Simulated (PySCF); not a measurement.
# NaBr: the SCF solver's settings

The same problem is solved with other solver options, one edit a run.

Computed with PySCF 2.14.0. Level: method and basis as typed in the scripts.

1 further run of the same task is left out (it didn't finish).

## (1) Where the work starts

NaBr: 2 atoms, charge 0, spin multiplicity 1.

Bond lengths: Na1–Br2 2.877 Å.

## (2) Base script

input.py reads:

```python
from pyscf import gto, scf, mp

mol = gto.M(
    atom='Na 0 0 0; Br 0 0 2.877',
    basis='crenbl',
    ecp={'Na': 'crenbl', 'Br': 'crenbl'},
    charge=0,
    spin=0,
    verbose=4,
)
mf = scf.RHF(mol)
mf.kernel()
mp.MP2(mf).kernel()
mf.dip_moment()
print('orbital energies (hartree):', mf.mo_energy[..., max(0, mol.nelec[1]-3):mol.nelec[0]+3].round(4))
```

Command:

```console
$ OMP_NUM_THREADS=1 python input.py
```

Its log is not repeated here.

In short: E(SCF) = -200.605455 Eh, 8 cycles, E(MP2) − E(SCF) = -0.40777 Eh, μ = 12.05 D (of the SCF density).

The bond length is a typed value, not an optimised one.

## (3) Convergence threshold 1e-07 hartree

Variant 1 changes convergence threshold: default → 1e-07 hartree.

Changes to input.py since step 2:

```diff
@@ -11,2 +11,3 @@
 mf = scf.RHF(mol)
+mf.conv_tol = 1e-07
 mf.kernel()
```

Command:

```console
$ OMP_NUM_THREADS=1 python input.py
```

Standard output, cut to the lines that bear on the results:

```text
[lines on the frontier levels of each cycle are left out]
PySCF version 2.14.0

[INPUT] verbose = 4
[INPUT] num. atoms = 2
[INPUT] num. electrons = 26
[INPUT] charge = 0
[INPUT] spin (= nelec alpha-beta = 2S) = 0
[INPUT] symmetry False subgroup None
[INPUT] Mole.unit = angstrom
[INPUT] Symbol           X                Y                Z      unit          X                Y                Z       unit  Magmom
[INPUT]  1 Na     0.000000000000   0.000000000000   0.000000000000 AA    0.000000000000   0.000000000000   0.000000000000 Bohr   0.0
[INPUT]  2 Br     0.000000000000   0.000000000000   2.877000000000 AA    0.000000000000   0.000000000000   5.436742060374 Bohr   0.0

nuclear repulsion = 28.1418537611262
number of shells = 20
number of NR pGTOs = 50
number of NR cGTOs = 50
basis = crenbl
ecp = {'Na': 'crenbl', 'Br': 'crenbl'}

******** <class 'pyscf.scf.hf.RHF'> ********
method = RHF
initial guess = minao
damping factor = 0
level_shift factor = 0
DIIS = <class 'pyscf.scf.diis.CDIIS'>
diis_start_cycle = 1
diis_space = 8
diis_damp = 0
SCF conv_tol = 1e-07
SCF conv_tol_grad = None
SCF max_cycles = 50
direct_scf = True
direct_scf_tol = 1e-13
Set gradient conv threshold to 0.000316228
Initial guess from minao.
init E= -180.249428028605
cycle= 1 E= -200.559661368038  delta_E= -20.3  |g|= 1.04  |ddm|= 5.21
cycle= 2 E= -200.602144762854  delta_E= -0.0425  |g|= 0.26  |ddm|= 0.397
cycle= 3 E= -200.605203300269  delta_E= -0.00306  |g|= 0.0405  |ddm|= 0.0908
cycle= 4 E= -200.605420435746  delta_E= -0.000217  |g|= 0.00525  |ddm|= 0.051
cycle= 5 E= -200.605451153755  delta_E= -3.07e-05  |g|= 0.0019  |ddm|= 0.0164
cycle= 6 E= -200.605454835244  delta_E= -3.68e-06  |g|= 0.000444  |ddm|= 0.0059
cycle= 7 E= -200.605455191615  delta_E= -3.56e-07  |g|= 3.39e-05  |ddm|= 0.00211
cycle= 8 E= -200.605455192232  delta_E= -6.18e-10  |g|= 8.63e-06  |ddm|= 0.000111
Extra cycle  E= -200.605455192253  delta_E= -2.03e-11  |g|= 3.06e-06  |ddm|= 2.36e-05
converged SCF energy = -200.605455192253

******** <class 'pyscf.mp.mp2.RMP2'> ********
nocc = 13, nmo = 50
E(RMP2) = -201.013227874522  E_corr = -0.407772682269185
E(SCS-RMP2) = -200.984916239607  E_corr = -0.379461047354075
E_corr(same-spin) = -0.126768659271862
E_corr(oppo-spin) = -0.281004022997323
Dipole moment(X, Y, Z, Debye):  0.00000, -0.00000, -12.04753
orbital energies (hartree): [-0.31   -0.2984 -0.2984 -0.0079  0.1332  0.7502]
```

Wall time 1.1 s (1 thread of Intel Xeon Platinum 8259CL at 2.50GHz, shared host).

Outcome: E(SCF) = -200.605455 Eh (no change), 8 cycles, E(MP2) − E(SCF) = -0.40777 Eh, μ = 12.05 D (of the SCF density).

## (4) Second-order solver on

Variant 2 changes second-order solver: off → on.

Changes to input.py since step 2:

```diff
@@ -11,2 +11,3 @@
 mf = scf.RHF(mol)
+mf = mf.newton()
 mf.kernel()
```

Command:

```console
$ OMP_NUM_THREADS=1 python input.py
```

Standard output:

```text
PySCF version 2.14.0

[INPUT] verbose = 4
[INPUT] num. atoms = 2
[INPUT] num. electrons = 26
[INPUT] charge = 0
[INPUT] spin (= nelec alpha-beta = 2S) = 0
[INPUT] symmetry False subgroup None
[INPUT] Mole.unit = angstrom
[INPUT] Symbol           X                Y                Z      unit          X                Y                Z       unit  Magmom
[INPUT]  1 Na     0.000000000000   0.000000000000   0.000000000000 AA    0.000000000000   0.000000000000   0.000000000000 Bohr   0.0
[INPUT]  2 Br     0.000000000000   0.000000000000   2.877000000000 AA    0.000000000000   0.000000000000   5.436742060374 Bohr   0.0

nuclear repulsion = 28.1418537611262
number of shells = 20
number of NR pGTOs = 50
number of NR cGTOs = 50
basis = crenbl
ecp = {'Na': 'crenbl', 'Br': 'crenbl'}

******** <class 'pyscf.soscf.newton_ah.SecondOrderRHF'> ********
method = SecondOrderRHF
initial guess = minao
damping factor = 0
level_shift factor = 0
DIIS = <class 'pyscf.scf.diis.CDIIS'>
diis_start_cycle = 1
diis_space = 8
diis_damp = 0
SCF conv_tol = 1e-09
SCF conv_tol_grad = None
SCF max_cycles = 50
direct_scf = True
direct_scf_tol = 1e-13
******** <class 'pyscf.scf.hf.RHF'> Newton solver flags ********
SCF tol = 1e-09
conv_tol_grad = None
max. SCF cycles = 50
direct_scf = True
direct_scf_tol = 1e-13
max_cycle_inner = 12
max_stepsize = 0.05
ah_start_tol = 1e+09
ah_level_shift = 0
ah_conv_tol = 1e-12
ah_lindep = 1e-14
ah_start_cycle = 1
ah_max_cycle = 40
ah_grad_trust_region = 2.5
kf_interval = 4
kf_trust_region = 5
canonicalization = True
Set conv_tol_grad to 3.16228e-05
Initial guess from minao.
Initial guess E= -200.559661368038  |g|= 1.04253
macro= 0  E= -200.605452401113  delta_E= -0.045791  |g|= 0.0371374  3 KF 9 JK
macro= 1  E= -200.605455192255  delta_E= -2.79114e-06  |g|= 0.000382599  2 KF 8 JK
macro= 2  E= -200.605455192255  delta_E= -2.84217e-14  |g|= 2.03978e-06  1 KF 2 JK
Canonicalize SCF orbitals
macro X = 3  E=-200.605455192255  |g|= 2.03978e-06  total 7 KF 23 JK
converged SCF energy = -200.605455192255

******** <class 'pyscf.mp.mp2.RMP2'> ********
nocc = 13, nmo = 50
E(RMP2) = -201.013227911882  E_corr = -0.407772719627499
E(SCS-RMP2) = -200.984916276574  E_corr = -0.379461084318737
E_corr(same-spin) = -0.126768668347224
E_corr(oppo-spin) = -0.281004051280274
Dipole moment(X, Y, Z, Debye): -0.00000, -0.00000, -12.04752
orbital energies (hartree): [-0.31   -0.2984 -0.2984 -0.0079  0.1332  0.7502]
```

Run time: 1.1 s. Hardware: 1 thread of Intel Xeon Platinum 8259CL at 2.50GHz, shared host.

Result: E(SCF) = -200.605455 Eh (no change), 3 macro-iterations, E(MP2) − E(SCF) = -0.40777 Eh, μ = 12.05 D (of the SCF density).

## (5) DIIS space 12

Variant 3 changes DIIS space: default → 12.

Changes to input.py since step 2:

```diff
@@ -11,2 +11,3 @@
 mf = scf.RHF(mol)
+mf.diis_space = 12
 mf.kernel()
```

Command:

```console
$ OMP_NUM_THREADS=1 python input.py
```

Standard output, cut to the lines that bear on the results:

```text
[lines on the frontier levels of each cycle are left out]
PySCF version 2.14.0

[INPUT] verbose = 4
[INPUT] num. atoms = 2
[INPUT] num. electrons = 26
[INPUT] charge = 0
[INPUT] spin (= nelec alpha-beta = 2S) = 0
[INPUT] symmetry False subgroup None
[INPUT] Mole.unit = angstrom
[INPUT] Symbol           X                Y                Z      unit          X                Y                Z       unit  Magmom
[INPUT]  1 Na     0.000000000000   0.000000000000   0.000000000000 AA    0.000000000000   0.000000000000   0.000000000000 Bohr   0.0
[INPUT]  2 Br     0.000000000000   0.000000000000   2.877000000000 AA    0.000000000000   0.000000000000   5.436742060374 Bohr   0.0

nuclear repulsion = 28.1418537611262
number of shells = 20
number of NR pGTOs = 50
number of NR cGTOs = 50
basis = crenbl
ecp = {'Na': 'crenbl', 'Br': 'crenbl'}

******** <class 'pyscf.scf.hf.RHF'> ********
method = RHF
initial guess = minao
damping factor = 0
level_shift factor = 0
DIIS = <class 'pyscf.scf.diis.CDIIS'>
diis_start_cycle = 1
diis_space = 12
diis_damp = 0
SCF conv_tol = 1e-09
SCF conv_tol_grad = None
SCF max_cycles = 50
direct_scf = True
direct_scf_tol = 1e-13
Set gradient conv threshold to 3.16228e-05
Initial guess from minao.
init E= -180.249428028605
cycle= 1 E= -200.559661368038  delta_E= -20.3  |g|= 1.04  |ddm|= 5.21
cycle= 2 E= -200.602144762854  delta_E= -0.0425  |g|= 0.26  |ddm|= 0.397
cycle= 3 E= -200.605203300269  delta_E= -0.00306  |g|= 0.0405  |ddm|= 0.0908
cycle= 4 E= -200.605420435746  delta_E= -0.000217  |g|= 0.00525  |ddm|= 0.051
cycle= 5 E= -200.605451153755  delta_E= -3.07e-05  |g|= 0.0019  |ddm|= 0.0164
cycle= 6 E= -200.605454835244  delta_E= -3.68e-06  |g|= 0.000444  |ddm|= 0.0059
cycle= 7 E= -200.605455191615  delta_E= -3.56e-07  |g|= 3.39e-05  |ddm|= 0.00211
cycle= 8 E= -200.605455192232  delta_E= -6.18e-10  |g|= 8.63e-06  |ddm|= 0.000111
Extra cycle  E= -200.605455192253  delta_E= -2.03e-11  |g|= 3.06e-06  |ddm|= 2.36e-05
converged SCF energy = -200.605455192253

******** <class 'pyscf.mp.mp2.RMP2'> ********
nocc = 13, nmo = 50
E(RMP2) = -201.013227874522  E_corr = -0.407772682269185
E(SCS-RMP2) = -200.984916239607  E_corr = -0.379461047354075
E_corr(same-spin) = -0.126768659271862
E_corr(oppo-spin) = -0.281004022997323
Dipole moment(X, Y, Z, Debye):  0.00000, -0.00000, -12.04753
orbital energies (hartree): [-0.31   -0.2984 -0.2984 -0.0079  0.1332  0.7502]
```

Run time: 1.1 s. Hardware: 1 thread of Intel Xeon Platinum 8259CL at 2.50GHz, shared host.

Result: E(SCF) = -200.605455 Eh (no change), 8 cycles, E(MP2) − E(SCF) = -0.40777 Eh, μ = 12.05 D (of the SCF density).

## (6) Side by side

```tsv
run	E(SCF) (hartree)	from base (eV)	cycles	gap (eV)	SCF dipole (D)	after the SCF
base	-200.605455	0	8	7.90	12.05	MP2 correlation -11.096 eV
convergence threshold 1e-07 hartree	-200.605455	0.0000	8	7.90	12.05	MP2 correlation -11.096 eV
second-order solver on	-200.605455	0.0000	3 macro	7.90	12.05	MP2 correlation -11.096 eV
DIIS space 12	-200.605455	0.0000	8	7.90	12.05	MP2 correlation -11.096 eV
```

Wall time on 1 thread of Intel Xeon Platinum 8259CL at 2.50GHz, shared host, start-up included: base 1.2 s; convergence threshold 1e-07 hartree 1.1 s; second-order solver on 1.1 s; DIIS space 12 1.1 s.

Distance from each run's final energy (log10 hartree) by cycle:

```tsv
run	cycle 1	cycle 2	cycle 3	cycle 5	cycle 8	cycle 12
base	-1.3	-2.5	-3.6	-5.4	-10.7	done
convergence threshold 1e-07 hartree	-1.3	-2.5	-3.6	-5.4	-10.7	done
second-order solver on	-5.6	< -11	< -11	done	done	done
DIIS space 12	-1.3	-2.5	-3.6	-5.4	-10.7	done
```

**Reading.** With convergence threshold 1e-07 hartree or second-order solver on or DIIS space 12 the SCF ends at the base energy. The cycles with DIIS space 12 repeat those of the base digit for digit, so the setting never acted.
